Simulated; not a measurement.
## C2H6O2Si, SMILES C[SiH2]OC=O: energies of removing a hydrogen

Run with the Python package of the program (0.2.0).

The script, `bde_c2h6o2si.py`:
```python
# -*- coding: utf-8 -*-
"""X-H bond energies and deprotonation of C2H6O2Si without relaxation."""

import dft as az


def energy_of(molecule, charge=0, unpaired=0):
    calc = molecule.calculation().basis(gaussian="cc-pVDZ").functional("pbe0")
    if charge:
        calc = calc.charge(charge)
    if unpaired:
        calc = calc.spin("collinear", total=unpaired)
    return calc.run(threads=1).report["free_energy_ev"]

def without(molecule, index):
    rest = az.Crystal.molecule()
    for i, site in enumerate(molecule.cartesian_sites):
        if i != index:
            rest = rest.atom(site.symbol, site.position_ang)
    return rest

geometry_ang = [
    ("C", [-1.3112, 0.555, 0.4841]),
    ("Si", [0.4691, 0.7557, 0.3077]),
    ("O", [1.2394, -0.6869, 0.1698]),
    ("C", [1.1108, -1.5677, -0.8074]),
    ("O", [0.223, -1.4955, -1.7251]),
    ("H", [-1.8019, 0.1515, -0.4157]),
    ("H", [-1.6002, -0.0115, 1.342]),
    ("H", [-1.7904, 1.597, 0.5951]),
    ("H", [0.8278, 1.6291, -0.8108]),
    ("H", [0.9991, 1.4567, 1.5331]),
    ("H", [1.6998, -2.4405, -0.6521]),
]
geometry = az.Crystal.molecule()
for symbol, xyz in geometry_ang:
    geometry = geometry.atom(symbol, xyz)

whole = energy_of(geometry, 0)
hydrogen = energy_of(az.Crystal.molecule().atom("H", (0, 0, 0)), 0, 1)
print(f"E(molecule) = {whole:.5f} eV, E(H) = {hydrogen:.5f} eV")
for index in [7, 9, 10]:
    radical = energy_of(without(geometry, index), 0, 1)
    print(f"H{index}: homolysis {96.485332 * (radical + hydrogen - whole):.1f} kJ/mol")
    anion = energy_of(without(geometry, index), -1)
    print(f"H{index}: loss of a proton {96.485332 * (anion - whole):.1f} kJ/mol")
```

Output of `python bde_c2h6o2si.py`:
```text
E(molecule) = -14134.14042 eV, E(H) = -13.61358 eV
H7: homolysis 457.1 kJ/mol
H7: loss of a proton 1689.5 kJ/mol
H9: homolysis 390.2 kJ/mol
H9: loss of a proton 1694.2 kJ/mol
H10: homolysis 426.3 kJ/mol
H10: loss of a proton 1692.2 kJ/mol
```

Reading the output:
- Total energies depend on the basis set; only differences at equal settings carry meaning.
- The geometry is a force-field or estimated start, not a minimum of this method, and the basis set is short of its limit. All parts are taken at fixed geometry, without zero-point energy.
- Anions want diffuse functions, which this basis lacks.
- Wall time of the script: 40 s on 1 thread of Arm Neoverse V2 (shared host), peak memory 0.32 GiB.

(A comment or docstring line of the script was reworded after the run, the code is as it ran; lines on the test bed's own set-up are left out of the output.)
